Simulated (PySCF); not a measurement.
# C2H7BO (SMILES BCCO) at NEVPT2(8,8)/6-31G(d) (spherical functions)

Aim: the vertical ionisation energy of C2H7BO at NEVPT2(8,8)/6-31G* (spherical functions), from 2 runs. Input form: a Python script.

The calculation is run with PySCF 2.14.0.

4 further runs of the same task are left out: 2 that didn't finish, 2 set aside as unsound or not needed.

## 1. The structure to begin with

C2H7BO: 11 atoms, total charge 0, spin state singlet. As SMILES, `BCCO`. The shape is that of a PBE0-D4/def2-TZVP optimisation. This is one conformer, not always the lowest.

Bond lengths: B1–C2 1.550 Å, C2–C3 1.515 Å, C3–O4 1.413 Å, B1–H5 1.199 Å, B1–H6 1.197 Å, C2–H7 1.107 Å, C2–H8 1.099 Å, C3–H9 1.099 Å, C3–H10 1.092 Å, O4–H11 0.961 Å. Some angles: B1–C2–C3 117.8°, C2–C3–O4 113.7°, B1–C2–H7 102.7°, B1–C2–H8 111.0°, C3–C2–H7 108.9°, C3–C2–H8 111.5°, C2–B1–H5 121.5°, C2–B1–H6 120.0°, C2–C3–H9 109.9°, C2–C3–H10 109.9°.

## 2. A single-point energy at NEVPT2(8,8)/6-31G(d) (spherical functions)

File run.py:

```python
import numpy
from pyscf import gto, scf, mp, mcscf, mrpt

mol = gto.M(
    atom=[
    ('B', (-0.067100, 1.412300, -0.961500)),
    ('C', (-0.483700, 0.136000, -0.186600)),
    ('C', (0.605900, -0.653100, 0.511100)),
    ('O', (0.179500, -1.915000, 0.983600)),
    ('H', (1.081700, 1.643200, -1.217100)),
    ('H', (-0.904400, 2.167300, -1.364600)),
    ('H', (-0.932400, -0.494600, -0.978100)),
    ('H', (-1.326500, 0.341600, 0.487500)),
    ('H', (1.033400, -0.057000, 1.329800)),
    ('H', (1.419700, -0.860500, -0.187500)),
    ('H', (-0.540700, -1.777200, 1.604000)),
],
    spin=0,
    basis='6-31g*',
    max_memory=1860,
    verbose=3,
)

mf = mol.RHF()
mf.conv_tol = 1e-10
mf.kernel()
if not mf.converged:
    mf = mf.newton().run(mf.mo_coeff, mf.mo_occ)

pt = mp.MP2(scf.addons.convert_to_uhf(mf)).run()
noons, natorbs = mcscf.addons.make_natural_orbitals(pt)
print('natural occupations', numpy.round(noons[:40], 4))
cas = mcscf.CASSCF(mf, 8, 8)
cas.fix_spin_(ss=0.0)
cas.natorb = True
cas.kernel(natorbs)
e_pt2 = mrpt.NEVPT(cas).kernel()
e_final = cas.e_tot + e_pt2
print('Final energy', e_final)
```

Started as:

```sh
$ OMP_NUM_THREADS=1 python run.py
```

Standard output:

```text
converged SCF energy = -179.318457596616
E(UMP2) = -179.833736293515  E_corr = -0.515278696899184
E(SCS-UMP2) = -179.829989594926  E_corr = -0.511531998310288
natural occupations [1.9999 1.9998 1.9998 1.9998 1.9877 1.9845 1.9808 1.9792 1.978  1.9738
 1.9712 1.9699 1.968  1.9654 1.9625 1.9568 0.0309 0.0244 0.0234 0.0187
 0.0177 0.0171 0.0157 0.0141 0.0137 0.0121 0.0118 0.0115 0.0102 0.0085
 0.008  0.0077 0.0067 0.0063 0.0059 0.005  0.0047 0.0046 0.0044 0.0039]
CASSCF energy = -179.423614259257
CASCI E = -179.423614259257  E(CI) = -19.0298668485814  S^2 = 0.0000000
Sr    (-1)',   E = -0.01415835508300
Si    (+1)',   E = -0.00133668604560
Sijrs (0)  ,   E = -0.20046425943060
Sijr  (+1) ,   E = -0.01070277160673
Srsi  (-1) ,   E = -0.05612523242927
Srs   (-2) ,   E = -0.04616588501353
Sij   (+2) ,   E = -0.00198146057360
Sir   (0)' ,   E = -0.06348288306050
Nevpt2 Energy = -0.394417533242828
Final energy -179.81803179250008
```

Wall time 13 s (1 thread of Arm Neoverse V1, shared host); peak memory 0.2 GiB.

## 3. The doublet cation, same level

File geometry.xyz:

```xyz
11

B     -0.067100     1.412300    -0.961500
C     -0.483700     0.136000    -0.186600
C      0.605900    -0.653100     0.511100
O      0.179500    -1.915000     0.983600
H      1.081700     1.643200    -1.217100
H     -0.904400     2.167300    -1.364600
H     -0.932400    -0.494600    -0.978100
H     -1.326500     0.341600     0.487500
H      1.033400    -0.057000     1.329800
H      1.419700    -0.860500    -0.187500
H     -0.540700    -1.777200     1.604000
```

File input.py:

```python
import numpy
from pyscf import gto, scf, mp, mcscf, mrpt

system = gto.M(
    atom='geometry.xyz',
    charge=1,
    spin=1,
    basis='6-31g*',
    verbose=4,
    max_memory=1860,
)

mf = system.ROHF()
mf.conv_tol = 1e-10
mf.kernel()
if not mf.converged:
    mf = mf.newton().run(mf.mo_coeff, mf.mo_occ)

pt = mp.MP2(scf.addons.convert_to_uhf(mf)).run()
noons, natorbs = mcscf.addons.make_natural_orbitals(pt)
print('natural occupations', numpy.round(noons[:40], 4))
cas = mcscf.CASSCF(mf, 8, 7)
cas.fix_spin_(ss=0.75)
cas.natorb = True
cas.kernel(natorbs)
e_pt2 = mrpt.NEVPT(cas).kernel()
etot = cas.e_tot + e_pt2
print('Final energy', etot)
```

Started as:

```sh
$ OMP_NUM_THREADS=1 python input.py
```

Standard output:

```text
PySCF version 2.14.0

[INPUT] num. atoms = 11
[INPUT] num. electrons = 31
[INPUT] charge = 1
[INPUT] spin (= nelec alpha-beta = 2S) = 1
[INPUT] symmetry False subgroup None
[INPUT] Mole.unit = angstrom
[INPUT] Symbol           X                Y                Z      unit          X                Y                Z       unit  Magmom
[INPUT]  1 B     -0.067100000000   1.412300000000  -0.961500000000 AA   -0.126800622958   2.668860205723  -1.816971668769 Bohr   0.0
[INPUT]  2 C     -0.483700000000   0.136000000000  -0.186600000000 AA   -0.914060526452   0.257002752941  -0.352622894844 Bohr   0.0
[INPUT]  3 C      0.605900000000  -0.653100000000   0.511100000000 AA    1.144985058874  -1.234180131953   0.965839022265 Bohr   0.0
[INPUT]  4 O      0.179500000000  -1.915000000000   0.983600000000 AA    0.339205839359  -3.618825528542   1.858734616122 Bohr   0.0
[INPUT]  5 H      1.081700000000   1.643200000000  -1.217100000000 AA    2.044116748942   3.105197967885  -2.299985666208 Bohr   0.0
[INPUT]  6 H     -0.904400000000   2.167300000000  -1.364600000000 AA   -1.709068307057   4.095603429770  -2.578720269581 Bohr   0.0
[INPUT]  7 H     -0.932400000000  -0.494600000000  -0.978100000000 AA   -1.761980638544  -0.934658541210  -1.848341122437 Bohr   0.0
[INPUT]  8 H     -1.326500000000   0.341600000000   0.487500000000 AA   -2.506721704236   0.645530444151   0.921241485725 Bohr   0.0
[INPUT]  9 H      1.033400000000  -0.057000000000   1.329800000000 AA    1.952842977126  -0.107714389100   2.512957800447 Bohr   0.0
[INPUT] 10 H      1.419700000000  -0.860500000000  -0.187500000000 AA    2.682844179045  -1.626109330188  -0.354323648356 Bohr   0.0
[INPUT] 11 H     -0.540700000000  -1.777200000000   1.604000000000 AA   -1.021774915552  -3.358421268577   3.031120703802 Bohr   0.0

nuclear repulsion = 114.494892609809
number of shells = 38
number of NR pGTOs = 136
number of NR cGTOs = 70
basis = 6-31g*
ecp = {}

******** <class 'pyscf.scf.rohf.ROHF'> ********
method = ROHF
initial guess = minao
damping factor = 0
level_shift factor = 0
DIIS = <class 'pyscf.scf.diis.CDIIS'>
diis_start_cycle = 1
diis_space = 8
diis_damp = 0
SCF conv_tol = 1e-10
SCF conv_tol_grad = None
SCF max_cycles = 50
direct_scf = True
direct_scf_tol = 1e-13
num. doubly occ = 15  num. singly occ = 1
Set gradient conv threshold to 1e-05
init E= -179.707019815434
  HOMO = -0.322895551062761  LUMO = 0.0117052990042543  gap/eV = 9.10495
cycle= 1 E= -178.805751090714  delta_E= 0.901  |g|= 0.57  |ddm|= 1.82
  HOMO = -0.580397736540468  LUMO = -0.170030051663483  gap/eV = 11.16667
cycle= 2 E= -178.88127202486  delta_E= -0.0755  |g|= 0.501  |ddm|= 0.647
  HOMO = -0.588030133456488  LUMO = -0.104678398253498  gap/eV = 13.15267
cycle= 3 E= -178.93331620922  delta_E= -0.052  |g|= 0.0857  |ddm|= 0.272
  HOMO = -0.536735184923982  LUMO = -0.0834871485585618  gap/eV = 12.33351
cycle= 4 E= -178.946355219379  delta_E= -0.013  |g|= 0.122  |ddm|= 0.191
  HOMO = -0.551194903132035  LUMO = -0.0744147926150132  gap/eV = 12.97385
cycle= 5 E= -178.954561532852  delta_E= -0.00821  |g|= 0.102  |ddm|= 0.106
  HOMO = -0.561040408965596  LUMO = -0.0699172621031909  gap/eV = 13.36414
cycle= 6 E= -178.962978012841  delta_E= -0.00842  |g|= 0.0852  |ddm|= 0.127
  HOMO = -0.587784997016569  LUMO = -0.0591457042620003  gap/eV = 14.38501
cycle= 7 E= -178.968317712592  delta_E= -0.00534  |g|= 0.0296  |ddm|= 0.167
  HOMO = -0.586833133215908  LUMO = -0.0591731064352858  gap/eV = 14.35836
cycle= 8 E= -178.966402170955  delta_E= 0.00192  |g|= 0.0415  |ddm|= 0.118
  HOMO = -0.583811002515741  LUMO = -0.0603678922872612  gap/eV = 14.24361
cycle= 9 E= -178.968676616134  delta_E= -0.00227  |g|= 0.0174  |ddm|= 0.109
  HOMO = -0.586923561085372  LUMO = -0.0577796771926589  gap/eV = 14.39874
cycle= 10 E= -178.969445509733  delta_E= -0.000769  |g|= 0.00983  |ddm|= 0.0738
  HOMO = -0.589260135391777  LUMO = -0.0581770452174495  gap/eV = 14.45151
cycle= 11 E= -178.969435137418  delta_E= 1.04e-05  |g|= 0.00902  |ddm|= 0.0387
  HOMO = -0.589648813918289  LUMO = -0.0579507913280422  gap/eV = 14.46824
cycle= 12 E= -178.969614658012  delta_E= -0.00018  |g|= 0.00439  |ddm|= 0.0215
  HOMO = -0.589983570244781  LUMO = -0.0576345335168797  gap/eV = 14.48596
cycle= 13 E= -178.969681154188  delta_E= -6.65e-05  |g|= 0.00242  |ddm|= 0.0191
  HOMO = -0.589679874262702  LUMO = -0.0576228413711291  gap/eV = 14.47801
cycle= 14 E= -178.969708001855  delta_E= -2.68e-05  |g|= 0.00124  |ddm|= 0.0132
  HOMO = -0.589847026098579  LUMO = -0.0575695709887745  gap/eV = 14.48401
cycle= 15 E= -178.969712063311  delta_E= -4.06e-06  |g|= 0.000609  |ddm|= 0.00471
  HOMO = -0.589930101185014  LUMO = -0.0575639609311271  gap/eV = 14.48642
cycle= 16 E= -178.96971273762  delta_E= -6.74e-07  |g|= 0.000384  |ddm|= 0.00228
  HOMO = -0.590026841630837  LUMO = -0.0575369084742592  gap/eV = 14.48979
cycle= 17 E= -178.969713023459  delta_E= -2.86e-07  |g|= 9.98e-05  |ddm|= 0.00111
  HOMO = -0.590020209977296  LUMO = -0.0575374335638141  gap/eV = 14.48959
cycle= 18 E= -178.969713035365  delta_E= -1.19e-08  |g|= 4.81e-05  |ddm|= 0.000156
  HOMO = -0.590017196863393  LUMO = -0.0575397629839647  gap/eV = 14.48945
cycle= 19 E= -178.969713039328  delta_E= -3.96e-09  |g|= 1.64e-05  |ddm|= 0.000121
  HOMO = -0.59001478029476  LUMO = -0.0575393845770522  gap/eV = 14.48939
cycle= 20 E= -178.969713039706  delta_E= -3.78e-10  |g|= 5.81e-06  |ddm|= 3.95e-05
  HOMO = -0.590015326504024  LUMO = -0.0575394563783989  gap/eV = 14.48941
cycle= 21 E= -178.96971303974  delta_E= -3.4e-11  |g|= 3.52e-06  |ddm|= 1.52e-05
  HOMO = -0.590016266915629  LUMO = -0.0575391388390787  gap/eV = 14.48944
Extra cycle  E= -178.969713039664  delta_E= 7.53e-11  |g|= 8.19e-06  |ddm|= 2.18e-05
converged SCF energy = -178.969713039664

******** <class 'pyscf.mp.ump2.UMP2'> ********
nocc = (np.int64(16), np.int64(15)), nmo = (70, 70)
E(UMP2) = -179.442761393407  E_corr = -0.473048353742197
E(SCS-UMP2) = -179.441693197246  E_corr = -0.471980157581843
E_corr(same-spin) = -0.110397538740915
E_corr(oppo-spin) = -0.362650815001282
natural occupations [1.9999 1.9998 1.9998 1.9998 1.9876 1.9844 1.9805 1.9792 1.9778 1.9748
 1.9715 1.97   1.9661 1.9649 1.9588 0.9982 0.0279 0.0209 0.0196 0.0172
 0.0161 0.0156 0.0136 0.0129 0.0117 0.0105 0.01   0.0099 0.0093 0.0079
 0.0075 0.0065 0.006  0.0057 0.005  0.0044 0.0043 0.0039 0.0037 0.0034]

******** <class 'pyscf.mcscf.mc1step.CASSCF'> ********
CAS (4e+3e, 8o), ncore = 12, nvir = 50
max_cycle_macro = 50
max_cycle_micro = 4
conv_tol = 1e-07
conv_tol_grad = None
orbital rotation max_stepsize = 0.02
orbital rotation threshold for CI restart = 0.01
augmented hessian ah_max_cycle = 30
augmented hessian ah_conv_tol = 1e-12
augmented hessian ah_linear dependence = 1e-14
augmented hessian ah_level shift = 1e-08
augmented hessian ah_start_tol = 2.5
augmented hessian ah_start_cycle = 3
augmented hessian ah_grad_trust_region = 3
kf_trust_region = 3
kf_interval = 4
ci_response_space = 4
ci_grad_trust_region = 3
with_dep4 0
natorb = True
canonicalization = True
sorting_mo_energy = False
ao2mo_level = 2
internal_rotation = False
******** <class 'pyscf.fci.addons.SpinPenaltyFCISolver'> ********
max. cycles = 50
conv_tol = 1e-08
davidson only = True
linear dependence = 1e-12
level shift = 0.001
max iter space = 12
nroots = 1
pspace_size = 400
spin = None
CASCI E = -179.005036542918  S^2 = 0.7500000
Set conv_tol_grad to 0.000316228
macro iter   1 ( 21 JK    4 micro), CASSCF E = -179.014225024652  dE = -9.18848173e-03  S^2 = 0.7500000
               |grad[o]|=0.0461  |grad[c]|=0.0374  |ddm|=0.00931  |maxRot[o]|=0.313
macro iter   2 ( 21 JK    4 micro), CASSCF E = -179.021891702473  dE = -7.66667782e-03  S^2 = 0.7500000
               |grad[o]|=0.0308  |grad[c]|=0.027  |ddm|=0.00929  |maxRot[o]|=0.236
macro iter   3 ( 21 JK    4 micro), CASSCF E = -179.024777926923  dE = -2.88622445e-03  S^2 = 0.7500000
               |grad[o]|=0.0159  |grad[c]|=0.0159  |ddm|=0.00666  |maxRot[o]|=0.174
macro iter   4 ( 21 JK    4 micro), CASSCF E = -179.026619883551  dE = -1.84195663e-03  S^2 = 0.7500000
               |grad[o]|=0.0146  |grad[c]|=0.0216  |ddm|=0.00772  |maxRot[o]|=0.137
macro iter   5 ( 21 JK    4 micro), CASSCF E = -179.028502095972  dE = -1.88221242e-03  S^2 = 0.7500000
               |grad[o]|=0.0109  |grad[c]|=0.0211  |ddm|=0.00837  |maxRot[o]|=0.169
macro iter   6 ( 21 JK    4 micro), CASSCF E = -179.031495840039  dE = -2.99374407e-03  S^2 = 0.7500000
               |grad[o]|=0.00999  |grad[c]|=0.0246  |ddm|=0.00881  |maxRot[o]|=0.276
macro iter   7 ( 21 JK    4 micro), CASSCF E = -179.033874312846  dE = -2.37847281e-03  S^2 = 0.7500000
               |grad[o]|=0.00937  |grad[c]|=0.0242  |ddm|=0.0112  |maxRot[o]|=0.242
macro iter   8 ( 21 JK    4 micro), CASSCF E = -179.034944505341  dE = -1.07019250e-03  S^2 = 0.7500000
               |grad[o]|=0.00978  |grad[c]|=0.021  |ddm|=0.011  |maxRot[o]|=0.109
macro iter   9 ( 21 JK    4 micro), CASSCF E = -179.035483550175  dE = -5.39044834e-04  S^2 = 0.7500000
               |grad[o]|=0.00972  |grad[c]|=0.0194  |ddm|=0.00916  |maxRot[o]|=0.0685
macro iter  10 ( 21 JK    4 micro), CASSCF E = -179.035768028083  dE = -2.84477908e-04  S^2 = 0.7500000
               |grad[o]|=0.00952  |grad[c]|=0.0184  |ddm|=0.00774  |maxRot[o]|=0.048
macro iter  11 ( 21 JK    4 micro), CASSCF E = -179.035928521796  dE = -1.60493714e-04  S^2 = 0.7500000
               |grad[o]|=0.00934  |grad[c]|=0.0177  |ddm|=0.00696  |maxRot[o]|=0.0337
macro iter  12 ( 21 JK    4 micro), CASSCF E = -179.036025198103  dE = -9.66763063e-05  S^2 = 0.7500000
               |grad[o]|=0.00924  |grad[c]|=0.0172  |ddm|=0.00657  |maxRot[o]|=0.0237
macro iter  13 ( 21 JK    4 micro), CASSCF E = -179.036086514721  dE = -6.13166181e-05  S^2 = 0.7500000
               |grad[o]|=0.0092  |grad[c]|=0.0169  |ddm|=0.00635  |maxRot[o]|=0.0166
macro iter  14 ( 21 JK    4 micro), CASSCF E = -179.036126785076  dE = -4.02703552e-05  S^2 = 0.7500000
               |grad[o]|=0.00917  |grad[c]|=0.0167  |ddm|=0.00622  |maxRot[o]|=0.0116
macro iter  15 ( 21 JK    4 micro), CASSCF E = -179.036153839584  dE = -2.70545083e-05  S^2 = 0.7500000
               |grad[o]|=0.00916  |grad[c]|=0.0165  |ddm|=0.00613  |maxRot[o]|=0.00802
macro iter  16 ( 21 JK    4 micro), CASSCF E = -179.036172310754  dE = -1.84711697e-05  S^2 = 0.7500000
               |grad[o]|=0.00915  |grad[c]|=0.0164  |ddm|=0.00607  |maxRot[o]|=0.00551
macro iter  17 ( 21 JK    4 micro), CASSCF E = -179.036185081505  dE = -1.27707516e-05  S^2 = 0.7500000
               |grad[o]|=0.00915  |grad[c]|=0.0163  |ddm|=0.00602  |maxRot[o]|=0.00376
macro iter  18 ( 21 JK    4 micro), CASSCF E = -179.036194014454  dE = -8.93294805e-06  S^2 = 0.7500000
               |grad[o]|=0.00914  |grad[c]|=0.0162  |ddm|=0.00598  |maxRot[o]|=0.00256
macro iter  19 ( 21 JK    4 micro), CASSCF E = -179.036200339475  dE = -6.32502113e-06  S^2 = 0.7500000
               |grad[o]|=0.00914  |grad[c]|=0.0162  |ddm|=0.00596  |maxRot[o]|=0.00174
macro iter  20 ( 21 JK    4 micro), CASSCF E = -179.036204875619  dE = -4.53614390e-06  S^2 = 0.7500000
               |grad[o]|=0.00913  |grad[c]|=0.0162  |ddm|=0.00594  |maxRot[o]|=0.00118
macro iter  21 ( 21 JK    4 micro), CASSCF E = -179.036208178216  dE = -3.30259741e-06  S^2 = 0.7500000
               |grad[o]|=0.00913  |grad[c]|=0.0162  |ddm|=0.00592  |maxRot[o]|=0.000796
macro iter  22 ( 21 JK    4 micro), CASSCF E = -179.036210618510  dE = -2.44029383e-06  S^2 = 0.7500000
               |grad[o]|=0.00913  |grad[c]|=0.0161  |ddm|=0.00591  |maxRot[o]|=0.000539
macro iter  23 ( 21 JK    4 micro), CASSCF E = -179.036212453729  dE = -1.83521959e-06  S^2 = 0.7500000
               |grad[o]|=0.00913  |grad[c]|=0.0161  |ddm|=0.00591  |maxRot[o]|=0.000367
macro iter  24 ( 21 JK    4 micro), CASSCF E = -179.036213854444  dE = -1.40071450e-06  S^2 = 0.7500000
               |grad[o]|=0.00912  |grad[c]|=0.0161  |ddm|=0.0059  |maxRot[o]|=0.000256
macro iter  25 ( 21 JK    4 micro), CASSCF E = -179.036214930342  dE = -1.07589787e-06  S^2 = 0.7500000
               |grad[o]|=0.00912  |grad[c]|=0.0161  |ddm|=0.0059  |maxRot[o]|=0.000185
macro iter  26 ( 11 JK    2 micro), CASSCF E = -179.036214879861  dE =  5.04811908e-08  S^2 = 0.7500000
               |grad[o]|=0.00912  |grad[c]|=0.0128  |ddm|=0.00303  |maxRot[o]|=6.27e-05
macro iter  27 ( 21 JK    4 micro), CASSCF E = -179.037180884673  dE = -9.66004813e-04  S^2 = 0.7500000
               |grad[o]|=0.00912  |grad[c]|=0.00816  |ddm|=0.00559  |maxRot[o]|=0.048
macro iter  28 ( 12 JK    3 micro), CASSCF E = -179.038778523507  dE = -1.59763883e-03  S^2 = 0.7500000
               |grad[o]|=0.00864  |grad[c]|=0.0131  |ddm|=0.00829  |maxRot[o]|=0.0819
macro iter  29 ( 21 JK    4 micro), CASSCF E = -179.038803005991  dE = -2.44824839e-05  S^2 = 0.7500000
               |grad[o]|=0.00597  |grad[c]|=0.0141  |ddm|=0.0065  |maxRot[o]|=0.0125
macro iter  30 ( 20 JK    4 micro), CASSCF E = -179.038486016803  dE =  3.16989188e-04  S^2 = 0.7500000
               |grad[o]|=0.00575  |grad[c]|=0.0126  |ddm|=0.00367  |maxRot[o]|=0.0172
macro iter  31 ( 19 JK    4 micro), CASSCF E = -179.039292903276  dE = -8.06886473e-04  S^2 = 0.7500000
               |grad[o]|=0.00681  |grad[c]|=0.00359  |ddm|=0.00347  |maxRot[o]|=0.0515
macro iter  32 ( 14 JK    4 micro), CASSCF E = -179.039418403080  dE = -1.25499804e-04  S^2 = 0.7500000
               |grad[o]|=0.0033  |grad[c]|=0.00473  |ddm|=0.00392  |maxRot[o]|=0.0126
macro iter  33 ( 11 JK    4 micro), CASSCF E = -179.039514035365  dE = -9.56322846e-05  S^2 = 0.7500000
               |grad[o]|=0.0024  |grad[c]|=0.0025  |ddm|=0.00221  |maxRot[o]|=0.0173
macro iter  34 ( 12 JK    4 micro), CASSCF E = -179.039537685566  dE = -2.36502011e-05  S^2 = 0.7500000
               |grad[o]|=0.00109  |grad[c]|=0.000585  |ddm|=0.00165  |maxRot[o]|=0.0105
macro iter  35 (  8 JK    2 micro), CASSCF E = -179.039539475123  dE = -1.78955736e-06  S^2 = 0.7500000
               |grad[o]|=0.000324  |grad[c]|=0.00019  |ddm|=0.000607  |maxRot[o]|=0.00335
macro iter  36 (  3 JK    1 micro), CASSCF E = -179.039539514861  dE = -3.97376709e-08  S^2 = 0.7500000
               |grad[o]|=0.000125  |grad[c]|=0.000104  |ddm|=0.000127  |maxRot[o]|=0.000271
1-step CASSCF converged in  36 macro (677 JK 136 micro) steps
CASSCF canonicalization
Natural occ [1.98145527 1.97571124 1.97329003 1.002866   0.02711313 0.01920273
 0.01471831 0.00564329]
Natural orbital (expansion on meta-Lowdin AOs) in CAS space
               #1        #2        #3        #4        #5
0 B 1s           0.00057   0.00026  -0.00022  -0.00048   0.00047
0 B 2s           0.02092  -0.00501   0.03517   0.02194  -0.03882
0 B 3s           0.00105   0.00421   0.00193  -0.00237  -0.00759
0 B 2px          0.01178   0.01118  -0.00695   0.00706  -0.00308
0 B 2py          0.05124   0.06757  -0.06085  -0.07548   0.05860
0 B 2pz          0.11554   0.02777   0.01964   0.03962  -0.02979
[... 62 lines of this table left out ...]
10 H 1s          0.01189  -0.03703  -0.04435   0.00932   0.03588
10 H 2s         -0.00038   0.00155   0.00503  -0.00090   0.04116
               #6        #7        #8
0 B 1s           0.00029  -0.00001   0.00044
0 B 2s           0.01969  -0.02846  -0.05162
0 B 3s           0.02246  -0.01311  -0.00583
0 B 2px         -0.00143   0.01946  -0.00376
0 B 2py         -0.01028   0.00046   0.04499
0 B 2pz          0.00436  -0.01830  -0.06729
[... 62 lines of this table left out ...]
10 H 1s         -0.00503   0.00886  -0.00208
10 H 2s         -0.00747   0.02163  -0.00891
<CAS-nat-orb|mo-hf>  13     13       0.53020124
<CAS-nat-orb|mo-hf>  14     12      -0.68849689
<CAS-nat-orb|mo-hf>  15     7        0.44359102
<CAS-nat-orb|mo-hf>  15     9        0.58619044
<CAS-nat-orb|mo-hf>  16     16      -0.98577031
<CAS-nat-orb|mo-hf>  17     22       0.42551974
<CAS-nat-orb|mo-hf>  18     21       0.47238003
<CAS-nat-orb|mo-hf>  19     24       0.43199697
<CAS-nat-orb|mo-hf>  19     36       0.40193324
<CAS-nat-orb|mo-hf>  20     34       0.56146899
<CAS-nat-orb|mo-hf>  20     42      -0.43689539
CASSCF energy = -179.039539514861
CASCI E = -179.039539514861  E(CI) = -14.9959870402207  S^2 = 0.7500000

******** <class 'pyscf.mrpt.nevpt2.NEVPT'> ********
NEVPT2 (4e+3e, 8o), ncore = 12, nvir = 50
root = 0
Natural occ [1.98145527 1.97571124 1.97329003 1.002866   0.02711313 0.01920273
 0.01471831 0.00564329]
Natural orbital (expansion on meta-Lowdin AOs) in CAS space
               #1        #2        #3        #4        #5
0 B 1s           0.00057   0.00026  -0.00022  -0.00048   0.00047
0 B 2s           0.02092  -0.00501   0.03517   0.02194  -0.03882
0 B 3s           0.00105   0.00421   0.00193  -0.00237  -0.00759
0 B 2px          0.01178   0.01118  -0.00695   0.00706  -0.00308
0 B 2py          0.05124   0.06757  -0.06085  -0.07548   0.05860
0 B 2pz          0.11554   0.02777   0.01964   0.03962  -0.02979
[... 62 lines of this table left out ...]
10 H 1s          0.01189  -0.03703  -0.04435   0.00932   0.03588
10 H 2s         -0.00038   0.00155   0.00503  -0.00090   0.04116
               #6        #7        #8
0 B 1s           0.00029  -0.00001   0.00044
0 B 2s           0.01969  -0.02846  -0.05162
0 B 3s           0.02246  -0.01311  -0.00583
0 B 2px         -0.00143   0.01946  -0.00376
0 B 2py         -0.01028   0.00046   0.04499
0 B 2pz          0.00436  -0.01830  -0.06729
[... 62 lines of this table left out ...]
10 H 1s         -0.00503   0.00886  -0.00208
10 H 2s         -0.00747   0.02163  -0.00891
<CAS-nat-orb|mo-hf>  13     13       0.53020124
<CAS-nat-orb|mo-hf>  14     12      -0.68849689
<CAS-nat-orb|mo-hf>  15     7        0.44359102
<CAS-nat-orb|mo-hf>  15     9        0.58619044
<CAS-nat-orb|mo-hf>  16     16      -0.98577031
<CAS-nat-orb|mo-hf>  17     22       0.42551974
<CAS-nat-orb|mo-hf>  18     21       0.47238003
<CAS-nat-orb|mo-hf>  19     24       0.43199697
<CAS-nat-orb|mo-hf>  19     36       0.40193324
<CAS-nat-orb|mo-hf>  20     34       0.56146899
<CAS-nat-orb|mo-hf>  20     42      -0.43689539
Sr    (-1)',   E = -0.01440029822962
Si    (+1)',   E = -0.00524942236520
Sijrs (0)  ,   E = -0.18154643061406
Sijr  (+1) ,   E = -0.01970294432767
Srsi  (-1) ,   E = -0.07298322461821
Srs   (-2) ,   E = -0.02663670386140
Sij   (+2) ,   E = -0.00269388306473
Sir   (0)' ,   E = -0.08616926678609
Nevpt2 Energy = -0.409382173866991
Final energy -179.4489216887278
```

Wall time 40 s (1 thread of Arm Neoverse V1, shared host); peak memory 0.19 GiB.

[end of part 1 of 2]
